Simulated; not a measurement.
# A two-dimensional sheet of HfSeS of the 1H type: thickness against lattice constant, part 2 of 4

Aim: map the energy of a two-dimensional sheet of HfSeS of the 1H type (3 atoms in the cell) over two coordinates, and find its wells, ridges and stiffness.

DFT PBE+D3(BJ), scalar-relativistic, plane waves, PAW. Earlier steps stand in the parts before.

## 3. Coarse relaxation

Changes to input.yaml since step 2:

```diff
@@ -23 +23,6 @@
   eigenvalues: true
+relax:
+  adjacent_minimum: "off"
+  f_tol: 0.05
+  max_steps: 80
+  cell: { stress_2d_tol: 0.02 }
```

On the command line:

```sh
> dft run input.yaml --threads 1 --pin off --max-ram 3072MiB --backend cpu --events-out ev --progress --plain --runs-dir out
```

What it wrote:

```text
Warning: RAYON_NUM_THREADS=1 ignored (pool sized by the plan → 1); use --threads N
[... 10 set-up lines as earlier in the session ...]
Crystal: 3 atoms, lattice volume = 378.785 Å³
Basis set: ecut = 420 eV, 7427 PW (Γ), exchange–correlation on 50×50×432 points (8 copies of the dense FFT grid, shifted against one another)
Bands: 29, of which v1, the nominal top of the filled ones, is band 24 counted from 1 (23 counted from 0)
[... 2 set-up lines as earlier in the session ...]
k-points: 7 of 36 (time reversal used)
[... 10 set-up lines as earlier in the session ...]
SCF iter   1: F=—  HF=-22096.595076 eV  |F-HF|=—  |Δ(HF+E_count)|=         —  Δρ=1.67e-3  dr2=1.50e-2  ethr=1.77e-3  ⟨swp⟩=12.6  Hψ=1239  notcnv=0
preconditioner: auto → Resta (q_TF=auto, 1.934 Å⁻¹)  ε∞=1.8  [insulator: Δε(μ)=1.049 eV  Ē_g=11.546 eV  σ=0.100 eV  W_gap=1.00  n_scr=18 (ndim 8)  ℏωp=10.5 eV  f_vac=0.782  D(μ)=0.00/eV (n_scr^D=0)  ε∞_Penn≈1.8  vacuum switching on, ρ_ref=9.7e-3 e/Å³]
SCF iter   2: F=—  HF=-22096.604603 eV  |F-HF|=—  |Δ(HF+E_count)|=   9.53e-3  Δρ=1.37e-3  dr2=5.02e-2  ethr=3.12e-5  ⟨swp⟩=3.1  Hψ=485  notcnv=0  defer=6
SCF iter   3: F=—  HF=-22096.601749 eV  |F-HF|=—  |Δ(HF+E_count)|=   2.85e-3  Δρ=8.21e-4  dr2=8.52e-3  ethr=3.12e-5  ⟨swp⟩=2.9  Hψ=284  notcnv=0  defer=6
SCF iter   4: F=—  HF=-22096.602799 eV  |F-HF|=—  |Δ(HF+E_count)|=   1.05e-3  Δρ=2.60e-4  dr2=8.90e-4  ethr=1.77e-5  ⟨swp⟩=2.4  Hψ=255  notcnv=0  defer=6
SCF iter   5: F=—  HF=-22096.602899 eV  |F-HF|=—  |Δ(HF+E_count)|=   9.97e-5  Δρ=8.00e-5  dr2=3.97e-5  ethr=1.85e-6  ⟨swp⟩=2.9  Hψ=307  notcnv=0  defer=6
SCF iter   6: F=—  HF=-22096.603005 eV  |F-HF|=—  |Δ(HF+E_count)|=   1.06e-4  Δρ=3.32e-5  dr2=3.10e-6  ethr=8.28e-8  ⟨swp⟩=2.9  Hψ=390  notcnv=0  defer=3
SCF iter   7: F=—  HF=-22096.603010 eV  |F-HF|=—  |Δ(HF+E_count)|=   4.74e-6  Δρ=8.96e-6  dr2=2.02e-7  ethr=6.45e-9  ⟨swp⟩=3.3  Hψ=384  notcnv=0  defer=3
SCF iter   8: F=-22096.603011 eV  HF=-22096.603011 eV  |F-HF|=4.21e-8  |Δ(HF+E_count)|=   8.83e-7  Δρ=2.30e-6  dr2=1.60e-8  ethr=2.08e-10  ⟨swp⟩=15.1  Hψ=1184  notcnv=0
SCF 1 converged in 8 iterations: F = -22096.603011 eV  dr2 = 1.60e-8
relax step   1: F+E_penalty+E_count = -22096.60301078 eV  Δ(F+E_penalty+E_count) = +0.000e0 eV  max|allowed force component| = 2.433e0 eV/Å  Δτ_max = 0.0000 Å  P = -4.905 N/m  Ω = 378.785 Å³  fix = [c, alpha, beta]  reactions: c -0.000 N/m  (8 SCF iters, dr2 threshold 1.00e-7 eV, accepted)
Crystal: 3 atoms, lattice volume = 374.363 Å³
Basis set: ecut = 420 eV, 7331 PW (Γ), exchange–correlation on 50×50×432 points (8 copies of the dense FFT grid, shifted against one another)
Initial density: handed on by an earlier stage of this run
Initial wavefunctions: those handed on with the density
iter 1 solved again at ethr=1.23e-3 eV; its pass at ethr=3.10e-3 eV (dr2=5.90e-1 eV) is discarded
SCF iter   1: F=—  HF=-22097.050921 eV  |F-HF|=—  |Δ(HF+E_count)|=         —  Δρ=5.58e-3  dr2=6.22e-1  ethr=1.23e-3  ⟨swp⟩=2.0  Hψ=1345  notcnv=0
preconditioner: auto → Resta (q_TF=auto, 1.937 Å⁻¹)  ε∞=1.8  [insulator: Δε(μ)=0.989 eV  Ē_g=11.810 eV  σ=0.100 eV  W_gap=1.00  n_scr=18 (ndim 8)  ℏωp=10.5 eV  f_vac=0.790  D(μ)=0.00/eV (n_scr^D=0)  ε∞_Penn≈1.8  vacuum switching on, ρ_ref=1.0e-2 e/Å³]
SCF iter   2: F=—  HF=-22097.114917 eV  |F-HF|=—  |Δ(HF+E_count)|=   6.40e-2  Δρ=6.59e-3  dr2=1.38e0  ethr=1.23e-3  ⟨swp⟩=5.3  Hψ=469  notcnv=0  defer=1
SCF iter   3: F=—  HF=-22096.970464 eV  |F-HF|=—  |Δ(HF+E_count)|=   1.44e-1  Δρ=2.53e-3  dr2=3.48e-2  ethr=1.23e-3  ⟨swp⟩=3.7  Hψ=406  notcnv=0  defer=6
SCF iter   4: F=—  HF=-22096.965029 eV  |F-HF|=—  |Δ(HF+E_count)|=   5.43e-3  Δρ=1.43e-3  dr2=7.22e-3  ethr=7.26e-5  ⟨swp⟩=3.1  Hψ=352  notcnv=0  defer=6
SCF iter   5: F=—  HF=-22096.964754 eV  |F-HF|=—  |Δ(HF+E_count)|=   2.75e-4  Δρ=3.98e-4  dr2=6.17e-4  ethr=1.50e-5  ⟨swp⟩=2.9  Hψ=348  notcnv=0  defer=6
SCF iter   6: F=—  HF=-22096.964860 eV  |F-HF|=—  |Δ(HF+E_count)|=   1.06e-4  Δρ=1.79e-4  dr2=3.14e-4  ethr=1.28e-6  ⟨swp⟩=3.3  Hψ=432  notcnv=0  defer=6
SCF iter   7: F=—  HF=-22096.964788 eV  |F-HF|=—  |Δ(HF+E_count)|=   7.26e-5  Δρ=5.67e-5  dr2=3.68e-5  ethr=6.55e-7  ⟨swp⟩=2.6  Hψ=342  notcnv=0  defer=6
SCF iter   8: F=—  HF=-22096.964815 eV  |F-HF|=—  |Δ(HF+E_count)|=   2.71e-5  Δρ=1.78e-5  dr2=3.25e-6  ethr=7.67e-8  ⟨swp⟩=2.7  Hψ=331  notcnv=0  defer=6
iter 9 did not close the SCF: its close was put off until two iterations running show no level that it waits for move by more than its bar (scf_convergence_deferred on its scf_iter line)
SCF iter   9: F=-22096.964815 eV  HF=-22096.964815 eV  |F-HF|=1.01e-8  |Δ(HF+E_count)|=   6.45e-8  Δρ=4.73e-6  dr2=7.52e-8  ethr=6.25e-10  ⟨swp⟩=14.7  Hψ=1501  notcnv=0
iter 10 did not close the SCF: its close was put off until two iterations running show no level that it waits for move by more than its bar (scf_convergence_deferred on its scf_iter line)
SCF iter  10: F=-22096.964815 eV  HF=-22096.964815 eV  |F-HF|=1.85e-8  |Δ(HF+E_count)|=   3.38e-8  Δρ=1.51e-6  dr2=1.15e-8  ethr=1.57e-10  ⟨swp⟩=3.0  Hψ=807  notcnv=0
SCF iter  11: F=-22096.964815 eV  HF=-22096.964815 eV  |F-HF|=2.53e-8  |Δ(HF+E_count)|=   3.58e-9  Δρ=9.19e-7  dr2=2.67e-8  ethr=2.39e-11  ⟨swp⟩=3.1  Hψ=851  notcnv=0
SCF 2 converged in 11 iterations: F = -22096.964815 eV  dr2 = 2.67e-8
relax step   2: F+E_penalty+E_count = -22096.96481503 eV  Δ(F+E_penalty+E_count) = -3.618e-1 eV  max|allowed force component| = 3.637e-1 eV/Å  Δτ_max = 0.1976 Å  P = -2.590 N/m  Ω = 374.363 Å³  energy of the carried Pulay correction = +9.923e-5 eV  fix = [c, alpha, beta]  reactions: c -0.000 N/m  (11 SCF iters, dr2 threshold 3.00e-7 eV, accepted)
Crystal: 3 atoms, lattice volume = 357.958 Å³
Basis set: ecut = 420 eV, 6911 PW (Γ), exchange–correlation on 50×50×432 points (8 copies of the dense FFT grid, shifted against one another)
iter 1 solved again at ethr=3.76e-5 eV; its pass at ethr=3.10e-3 eV (dr2=1.81e-2 eV) is discarded
SCF iter   1: F=—  HF=-22097.027786 eV  |F-HF|=—  |Δ(HF+E_count)|=         —  Δρ=1.27e-3  dr2=1.93e-2  ethr=3.76e-5  ⟨swp⟩=3.4  Hψ=1427  notcnv=0
preconditioner: auto → Resta (q_TF=auto, 1.952 Å⁻¹)  ε∞=1.8  [insulator: Δε(μ)=0.904 eV  Ē_g=11.845 eV  σ=0.100 eV  W_gap=1.00  n_scr=18 (ndim 8)  ℏωp=10.7 eV  f_vac=0.785  D(μ)=0.00/eV (n_scr^D=0)  ε∞_Penn≈1.8  vacuum switching on, ρ_ref=1.0e-2 e/Å³]
SCF iter   2: F=—  HF=-22097.026861 eV  |F-HF|=—  |Δ(HF+E_count)|=   9.25e-4  Δρ=1.08e-3  dr2=2.73e-2  ethr=3.76e-5  ⟨swp⟩=2.3  Hψ=288  notcnv=0
SCF iter   3: F=—  HF=-22097.024509 eV  |F-HF|=—  |Δ(HF+E_count)|=   2.35e-3  Δρ=5.60e-4  dr2=5.66e-3  ethr=3.76e-5  ⟨swp⟩=2.6  Hψ=266  notcnv=0
SCF iter   4: F=—  HF=-22097.023995 eV  |F-HF|=—  |Δ(HF+E_count)|=   5.14e-4  Δρ=2.79e-4  dr2=5.62e-4  ethr=1.18e-5  ⟨swp⟩=2.4  Hψ=267  notcnv=0
SCF iter   5: F=—  HF=-22097.023957 eV  |F-HF|=—  |Δ(HF+E_count)|=   3.86e-5  Δρ=1.24e-4  dr2=5.18e-5  ethr=1.17e-6  ⟨swp⟩=3.0  Hψ=367  notcnv=0
SCF iter   6: F=—  HF=-22097.024041 eV  |F-HF|=—  |Δ(HF+E_count)|=   8.41e-5  Δρ=4.03e-5  dr2=7.44e-6  ethr=1.08e-7  ⟨swp⟩=3.0  Hψ=429  notcnv=0
SCF iter   7: F=—  HF=-22097.024039 eV  |F-HF|=—  |Δ(HF+E_count)|=   1.70e-6  Δρ=1.15e-5  dr2=4.72e-7  ethr=1.55e-8  ⟨swp⟩=3.0  Hψ=427  notcnv=0
SCF iter   8: F=-22097.024039 eV  HF=-22097.024039 eV  |F-HF|=6.07e-8  |Δ(HF+E_count)|=   3.11e-8  Δρ=4.61e-6  dr2=5.11e-8  ethr=6.25e-10  ⟨swp⟩=13.9  Hψ=1271  notcnv=0
the search or the solves at the SCF's close seem to have found levels that the self-consistency loop had missed (the run counts 1). By its estimate they hold under 1e-12 electrons; where the run keeps them, the occupations were computed again with them
SCF 3 converged in 8 iterations: F = -22097.024039 eV  dr2 = 5.11e-8
relax step   3: F+E_penalty+E_count = -22097.02403908 eV  Δ(F+E_penalty+E_count) = -5.922e-2 eV  max|allowed force component| = 2.916e-1 eV/Å  Δτ_max = 0.0417 Å  P = -0.528 N/m  Ω = 357.958 Å³  energy of the carried Pulay correction = +4.777e-4 eV  fix = [c, alpha, beta]  reactions: c -0.000 N/m  (8 SCF iters, dr2 threshold 3.00e-7 eV, accepted)
Crystal: 3 atoms, lattice volume = 353.124 Å³
Basis set: ecut = 420 eV, 6785 PW (Γ), exchange–correlation on 50×50×432 points (8 copies of the dense FFT grid, shifted against one another)
iter 1 solved again at ethr=1.03e-4 eV; its pass at ethr=3.10e-3 eV (dr2=4.95e-2 eV) is discarded
SCF iter   1: F=—  HF=-22097.023243 eV  |F-HF|=—  |Δ(HF+E_count)|=         —  Δρ=1.30e-3  dr2=5.02e-2  ethr=1.03e-4  ⟨swp⟩=2.0  Hψ=1298  notcnv=0
preconditioner: auto → Resta (q_TF=auto, 1.956 Å⁻¹)  ε∞=1.8  [insulator: Δε(μ)=1.007 eV  Ē_g=11.896 eV  σ=0.100 eV  W_gap=1.00  n_scr=18 (ndim 8)  ℏωp=10.8 eV  f_vac=0.787  D(μ)=0.00/eV (n_scr^D=0)  ε∞_Penn≈1.8  vacuum switching on, ρ_ref=1.0e-2 e/Å³]
SCF iter   2: F=—  HF=-22097.036039 eV  |F-HF|=—  |Δ(HF+E_count)|=   1.28e-2  Δρ=2.27e-3  dr2=1.90e-1  ethr=1.03e-4  ⟨swp⟩=3.3  Hψ=410  notcnv=0  recentre
SCF iter   3: F=—  HF=-22097.018180 eV  |F-HF|=—  |Δ(HF+E_count)|=   1.79e-2  Δρ=7.12e-4  dr2=2.94e-3  ethr=1.03e-4  ⟨swp⟩=2.3  Hψ=314  notcnv=0  defer=6
SCF iter   4: F=—  HF=-22097.018236 eV  |F-HF|=—  |Δ(HF+E_count)|=   5.59e-5  Δρ=2.74e-4  dr2=6.31e-4  ethr=6.13e-6  ⟨swp⟩=3.1  Hψ=349  notcnv=0  defer=6
SCF iter   5: F=—  HF=-22097.018163 eV  |F-HF|=—  |Δ(HF+E_count)|=   7.26e-5  Δρ=1.02e-4  dr2=5.47e-5  ethr=1.31e-6  ⟨swp⟩=2.9  Hψ=320  notcnv=0  defer=6
SCF iter   6: F=—  HF=-22097.018237 eV  |F-HF|=—  |Δ(HF+E_count)|=   7.35e-5  Δρ=4.04e-5  dr2=2.37e-5  ethr=1.14e-7  ⟨swp⟩=3.3  Hψ=432  notcnv=0  defer=6
SCF iter   7: F=—  HF=-22097.018235 eV  |F-HF|=—  |Δ(HF+E_count)|=   1.59e-6  Δρ=1.35e-5  dr2=1.86e-6  ethr=4.94e-8  ⟨swp⟩=2.4  Hψ=270  notcnv=0  defer=6
SCF iter   8: F=-22097.018236 eV  HF=-22097.018236 eV  |F-HF|=2.73e-8  |Δ(HF+E_count)|=   2.61e-7  Δρ=3.29e-6  dr2=5.63e-8  ethr=6.25e-10  ⟨swp⟩=14.1  Hψ=1458  notcnv=0
SCF 4 converged in 8 iterations: F = -22097.018236 eV  dr2 = 5.63e-8
relax step   4: F+E_penalty+E_count = -22097.01823558 eV  Δ(F+E_penalty+E_count) = +5.804e-3 eV  max|allowed force component| = 5.237e-1 eV/Å  Δτ_max = 0.0317 Å  P = +0.520 N/m  Ω = 353.124 Å³  energy of the carried Pulay correction = +5.925e-4 eV  fix = [c, alpha, beta]  (8 SCF iters, dr2 threshold 3.00e-7 eV, rejected (line search))
Crystal: 3 atoms, lattice volume = 355.098 Å³
iter 1 solved again at ethr=4.10e-5 eV; its pass at ethr=3.10e-3 eV (dr2=1.97e-2 eV) is discarded
SCF iter   1: F=—  HF=-22097.030178 eV  |F-HF|=—  |Δ(HF+E_count)|=         —  Δρ=8.32e-4  dr2=1.97e-2  ethr=4.10e-5  ⟨swp⟩=2.1  Hψ=1076  notcnv=0
preconditioner: auto → Resta (q_TF=auto, 1.955 Å⁻¹)  ε∞=1.8  [insulator: Δε(μ)=0.979 eV  Ē_g=11.867 eV  σ=0.100 eV  W_gap=1.00  n_scr=18 (ndim 8)  ℏωp=10.8 eV  f_vac=0.786  D(μ)=0.00/eV (n_scr^D=0)  ε∞_Penn≈1.8  vacuum switching on, ρ_ref=1.0e-2 e/Å³]
SCF iter   2: F=—  HF=-22097.035554 eV  |F-HF|=—  |Δ(HF+E_count)|=   5.38e-3  Δρ=1.50e-3  dr2=8.08e-2  ethr=4.10e-5  ⟨swp⟩=3.1  Hψ=336  notcnv=0  recentre
SCF iter   3: F=—  HF=-22097.028302 eV  |F-HF|=—  |Δ(HF+E_count)|=   7.25e-3  Δρ=4.69e-4  dr2=1.52e-3  ethr=4.10e-5  ⟨swp⟩=2.9  Hψ=385  notcnv=0  defer=2
SCF iter   4: F=—  HF=-22097.028235 eV  |F-HF|=—  |Δ(HF+E_count)|=   6.72e-5  Δρ=1.16e-4  dr2=6.14e-5  ethr=3.16e-6  ⟨swp⟩=2.7  Hψ=364  notcnv=0  defer=3
SCF iter   5: F=—  HF=-22097.028218 eV  |F-HF|=—  |Δ(HF+E_count)|=   1.64e-5  Δρ=5.63e-5  dr2=1.17e-5  ethr=1.28e-7  ⟨swp⟩=3.1  Hψ=422  notcnv=0  defer=3
SCF iter   6: F=—  HF=-22097.028206 eV  |F-HF|=—  |Δ(HF+E_count)|=   1.24e-5  Δρ=2.79e-5  dr2=3.09e-6  ethr=2.43e-8  ⟨swp⟩=3.1  Hψ=397  notcnv=0  defer=3
SCF iter   7: F=—  HF=-22097.028294 eV  |F-HF|=—  |Δ(HF+E_count)|=   8.83e-5  Δρ=1.04e-5  dr2=5.61e-7  ethr=6.44e-9  ⟨swp⟩=3.4  Hψ=403  notcnv=0  defer=3
SCF iter   8: F=—  HF=-22097.028294 eV  |F-HF|=—  |Δ(HF+E_count)|=   5.64e-8  Δρ=3.19e-6  dr2=2.38e-8  ethr=1.17e-9  ⟨swp⟩=3.1  Hψ=427  notcnv=0  defer=3
SCF iter   9: F=—  HF=-22097.028294 eV  |F-HF|=—  |Δ(HF+E_count)|=   6.85e-9  Δρ=9.97e-7  dr2=2.02e-9  ethr=4.96e-11  ⟨swp⟩=3.0  Hψ=425  notcnv=0  defer=3
SCF iter  10: F=—  HF=-22097.028294 eV  |F-HF|=—  |Δ(HF+E_count)|=   3.00e-9  Δρ=2.99e-7  dr2=5.08e-10  ethr=4.20e-12  ⟨swp⟩=3.6  Hψ=514  notcnv=0  defer=3
SCF iter  11: F=—  HF=-22097.028294 eV  |F-HF|=—  |Δ(HF+E_count)|=  5.68e-10  Δρ=1.86e-7  dr2=1.33e-9  ethr=1.06e-12  ⟨swp⟩=2.6  Hψ=381  notcnv=0  defer=3
SCF iter  12: F=—  HF=-22097.028294 eV  |F-HF|=—  |Δ(HF+E_count)|=  1.31e-10  Δρ=7.48e-8  dr2=1.36e-10  ethr=1.06e-12  ⟨swp⟩=2.9  Hψ=239  notcnv=0  defer=3
SCF iter  13: F=—  HF=-22097.028294 eV  |F-HF|=—  |Δ(HF+E_count)|=  5.82e-11  Δρ=2.49e-8  dr2=1.63e-11  ethr=1.00e-12  ⟨swp⟩=1.7  Hψ=249  notcnv=0  defer=3
SCF iter  14: F=-22097.028294 eV  HF=-22097.028294 eV  |F-HF|=1.31e-10  |Δ(HF+E_count)|=  4.37e-11  Δρ=7.43e-9  dr2=3.99e-13  ethr=1.00e-12  ⟨swp⟩=14.7  Hψ=1601  notcnv=0
SCF 5 converged in 14 iterations: F = -22097.028294 eV  dr2 = 3.99e-13
relax step   5: F+E_penalty+E_count = -22097.02829433 eV  Δ(F+E_penalty+E_count) = -4.255e-3 eV  max|allowed force component| = 1.191e-2 eV/Å  Δτ_max = 0.0114 Å  P = -0.014 N/m  Ω = 355.098 Å³  energy of the carried Pulay correction = +5.455e-4 eV  fix = [c, alpha, beta]  reactions: c -0.000 N/m  (14 SCF iters, accepted)
Basis set: ecut = 420 eV, 6785 PW (Γ), exchange–correlation on 48×48×432 points (8 copies of the dense FFT grid, shifted against one another)
Initial wavefunctions: pseudopotential atomic-orbital guess (no wavefunctions were taken with the density)
iter 1 solved again at ethr=7.10e-7 eV; its pass at ethr=3.10e-3 eV (dr2=3.41e-4 eV) is discarded
SCF iter   1: F=—  HF=-22097.027660 eV  |F-HF|=—  |Δ(HF+E_count)|=         —  Δρ=2.34e-5  dr2=2.86e-7  ethr=7.10e-7  ⟨swp⟩=5.1  Hψ=2038  notcnv=0
eigensolver tolerance schedule: the retry pair's looser diagonalisation over-reported the residual by 1191.64 of it (diagonalisation noise at 0.38 of the residual, at the tolerance the schedule requests for it); recorded, not acted on — ethr = c·dr2/N_el stays at c = 1.0e-1
preconditioner: auto → Resta (q_TF=auto, 1.955 Å⁻¹)  ε∞=1.8  [insulator: Δε(μ)=0.945 eV  Ē_g=11.867 eV  σ=0.100 eV  W_gap=1.00  n_scr=18 (ndim 8)  ℏωp=10.8 eV  f_vac=0.787  D(μ)=0.00/eV (n_scr^D=0)  ε∞_Penn≈1.8  vacuum switching on, ρ_ref=1.0e-2 e/Å³]
SCF iter   2: F=—  HF=-22097.027722 eV  |F-HF|=—  |Δ(HF+E_count)|=   6.22e-5  Δρ=1.60e-5  dr2=4.03e-7  ethr=5.95e-10  ⟨swp⟩=4.9  Hψ=669  notcnv=0
SCF iter   3: F=—  HF=-22097.027722 eV  |F-HF|=—  |Δ(HF+E_count)|=   5.66e-9  Δρ=7.57e-6  dr2=9.63e-8  ethr=5.95e-10  ⟨swp⟩=3.0  Hψ=416  notcnv=0
SCF iter   4: F=—  HF=-22097.027722 eV  |F-HF|=—  |Δ(HF+E_count)|=   5.95e-8  Δρ=4.16e-6  dr2=1.95e-7  ethr=2.01e-10  ⟨swp⟩=3.0  Hψ=411  notcnv=0
SCF iter   5: F=—  HF=-22097.027722 eV  |F-HF|=—  |Δ(HF+E_count)|=   1.03e-8  Δρ=1.78e-6  dr2=2.52e-8  ethr=2.01e-10  ⟨swp⟩=2.6  Hψ=242  notcnv=0
SCF iter   6: F=—  HF=-22097.027722 eV  |F-HF|=—  |Δ(HF+E_count)|=  9.60e-10  Δρ=9.00e-7  dr2=9.55e-10  ethr=5.25e-11  ⟨swp⟩=2.6  Hψ=280  notcnv=0
SCF iter   7: F=—  HF=-22097.027722 eV  |F-HF|=—  |Δ(HF+E_count)|=   1.51e-9  Δρ=2.43e-7  dr2=1.24e-10  ethr=1.99e-12  ⟨swp⟩=3.0  Hψ=427  notcnv=0
SCF iter   8: F=—  HF=-22097.027722 eV  |F-HF|=—  |Δ(HF+E_count)|=  1.46e-11  Δρ=8.81e-8  dr2=1.07e-11  ethr=1.00e-12  ⟨swp⟩=2.7  Hψ=410  notcnv=0
SCF iter   9: F=-22097.027722 eV  HF=-22097.027722 eV  |F-HF|=6.18e-11  |Δ(HF+E_count)|=  9.46e-11  Δρ=1.58e-8  dr2=3.75e-13  ethr=1.00e-12  ⟨swp⟩=11.4  Hψ=1370  notcnv=0
SCF 6 converged in 9 iterations: F = -22097.027722 eV  dr2 = 3.75e-13
relax step   6: F+E_penalty+E_count = -22097.02772248 eV  Δ(F+E_penalty+E_count) = +5.719e-4 eV  max|allowed force component| = 1.178e-2 eV/Å  Δτ_max = 0.0000 Å  P = -0.014 N/m  Ω = 355.098 Å³  fix = [c, alpha, beta]  reactions: c -0.000 N/m  stress off target by 1.40e-2 N/m on what of the cell is left free  SCF on the basis re-selected at this cell (its energy is not comparable with the rows above)  (9 SCF iters)
basis re-selected at this cell: Δ(F+E_penalty+E_count) = +5.719e-4 eV, ΔP = -0.000 N/m vs the last step (what re-selecting the basis moved, of the pressure what is left beyond the Pulay correction that the steps carried, after the strain that the cell walked since its last selection, with what the two solves' SCF thresholds leave and, on support functions, any second-order correction that the steps lacked; it is no measure of the basis error at this ecutwfc). The dense FFT grid was sized anew with the basis: this SCF ran on 24×24×216 points, the steps before it on 25×25×216, so part of this shift can come from that change (see relax.cell in the input reference). This SCF's stress stands 1.40e-2 N/m from its target on what of the cell is left free (relax.cell.stress_2d_tol is 2.00e-2 N/m) and its largest allowed force component is 1.18e-2 eV/Å (relax.f_tol is 5.00e-2 eV/Å): within both
SCF converged after 9 iterations
Free energy (F): -22097.027722 eV
Harris-Foulkes:  -22097.027722 eV  (|F-HF|=6.18e-11)
Internal energy: -22097.027722 eV  (E = F + TS)
E sigma→0 (E₀):  -22097.027722 eV
Fermi energy:    -6.039735 eV
--- Per-component energies (eV) ---
  E_band       = -1309.967984
  E_kinetic    = 647.256641
  E_local      = -133383.025608  (includes V_loc(G=0)·N_el)
  E_nonlocal   = -1811.627147
  E_hartree    = 66024.661867
  E_xc         = -501.243898
  E_vxc        = -451.610008  (∫ρ·V_xc dr)
  E_paw        = -9438.015075  (= ΣΔE_a)
  E_vpaw       = 1639.714877  (= ΣTr[D̂ρ^β])
  E_aug_tail   = -0.000581  (compensation charges beyond the density's cutoff)
  E_ewald      = 56365.710581
  E_disp       = -0.744502  (pairwise vdW)
  E_smearing   = -0.000000  (= −TS)
  E_closure    = -0.000000  (closes the sum)
  Σ components = -22097.027722   (vs F -22097.027722, Δ=0.00e0)
--- Forces (eV/Å), atoms counted from 1 ---
  atom   1  Hf     0.00000000    -0.00000000    -0.01178520
  atom   2  S      0.00000000    -0.00000000     0.00311813
  atom   3  Se     0.00000000    -0.00000000     0.00866624
  max |Σ_I F_I| component: 8.22e-7 eV/Å
--- 2D stress c σ (N/m, compression-positive) ---
       -0.013975       0.000000       0.000000
       -0.000000      -0.013975       0.000000
        0.000000       0.000000      -0.000000
  P = ½ c Tr σ = -0.0140 N/m
--- Band table (eV; the first three rows and the last of 7) ---
  k-point 0: bands = ["-68.1652", "-52.5145", "-52.5145", "-52.4845", "-52.4845", "-52.4722", "-36.7841", "-36.7754", "-36.7754", "-19.3066", "-18.2513", "-18.1349", "-18.1345", "-18.1048", "-18.1048", "-18.0895", "-18.0895", "-17.8726", "-10.6998", "-8.1130", "-8.1130", "-7.0015", "-6.5100", "-6.5100", "-3.9839", "-2.3749", "-2.3749", "-2.2478", "-2.2478"]
  k-point 1: bands = ["-68.1633", "-52.5145", "-52.5142", "-52.4846", "-52.4845", "-52.4720", "-36.8295", "-36.7877", "-36.7730", "-19.0360", "-18.2340", "-18.1411", "-18.1285", "-18.1037", "-18.1014", "-18.0902", "-18.0866", "-17.7972", "-10.3346", "-8.9823", "-8.0386", "-7.6635", "-6.8100", "-6.6899", "-4.5591", "-2.6123", "-2.4263", "-2.1983", "-1.6737"]
  k-point 2: bands = ["-68.1594", "-52.5144", "-52.5134", "-52.4848", "-52.4846", "-52.4717", "-36.9355", "-36.8121", "-36.7510", "-18.4834", "-18.2094", "-18.1532", "-18.1266", "-18.0980", "-18.0949", "-18.0913", "-18.0321", "-17.6098", "-10.3634", "-9.4416", "-8.9631", "-8.2047", "-6.9125", "-6.8737", "-5.4905", "-2.2625", "-2.1927", "-1.5811", "-0.7417"]
  k-point 6: bands = ["-68.1564", "-52.5137", "-52.5136", "-52.4849", "-52.4847", "-52.4714", "-36.9381", "-36.9072", "-36.7344", "-18.2520", "-18.1631", "-18.1460", "-18.1445", "-18.0983", "-18.0954", "-18.0935", "-17.8044", "-17.3948", "-10.0320", "-9.9571", "-9.1745", "-8.9565", "-8.1873", "-7.0644", "-4.6783", "-3.1469", "-1.1606", "-0.9446", "-0.1810"]
--- Relaxed structure (5 steps of the walk, 4 accepted, 1 SCFs on fresh bases) ---
  F+E_penalty+E_count = -22097.02772248 eV   max|allowed force component| = 1.178e-2 eV/Å   (the final SCF, on the basis selected at the relaxed cell)
  cell:  # Å, volume = 355.0984 Å³
    - [3.5795964889542975, 0.0, 2.427841035655899e-84]
    - [-1.7897982444771487, 3.100021494732004, 3.109340663913093e-84]
    - [2.101425326315084e-83, 4.320903389956288e-83, 32.0]
  atoms:
    - { symbol: Hf, position: [1.5455406310041132e-18, -3.700743415524894e-17, 0.5024125023309532] }
    - { symbol: S, position: [0.3333333333333333, 0.6666666666666666, 0.5495222090411059] }
    - { symbol: Se, position: [0.3333333333333333, 0.6666666666666666, 0.4480652886279408] }
```

Run time: 65 s. Hardware: 1 thread of Arm Neoverse V1, shared host; peak memory 0.51 GiB.

Relaxation path:

```
step  E - E(step 1) (eV/cell)  largest force component (eV/Å)  pressure (GPa)  volume (Å³)
   1                   0.0000                          2.4325             n/a       378.79
   2                  -0.3618                          0.3637             n/a       374.36
   3                  -0.4210                          0.2916             n/a       357.96
   4                  -0.4152                          0.5237             n/a       353.12
   5                  -0.4253                          0.0119             n/a       355.10
   6                  -0.4247                          0.0118             n/a       355.10
```

Step 1 is the start. Step 6 repeats the geometry before it on a plane-wave basis chosen anew for that cell, so its energy need not be comparable with the rows above. Step 4 was tried and not accepted.

|  | before | after | change |
| --- | --- | --- | --- |
| a (Å) | 3.697 | 3.580 | -3.2 % |
| b (Å) | 3.697 | 3.580 | -3.2 % |
| shortest distance (Å) | 2.751 | 2.558 | -7.0 % |
| space group (0.01 Å) | P3m1 | P3m1 | same |

Forces and stress were held to the start's 6 operations: a distortion of lower symmetry was not tested.

[end of part 2 of 4]
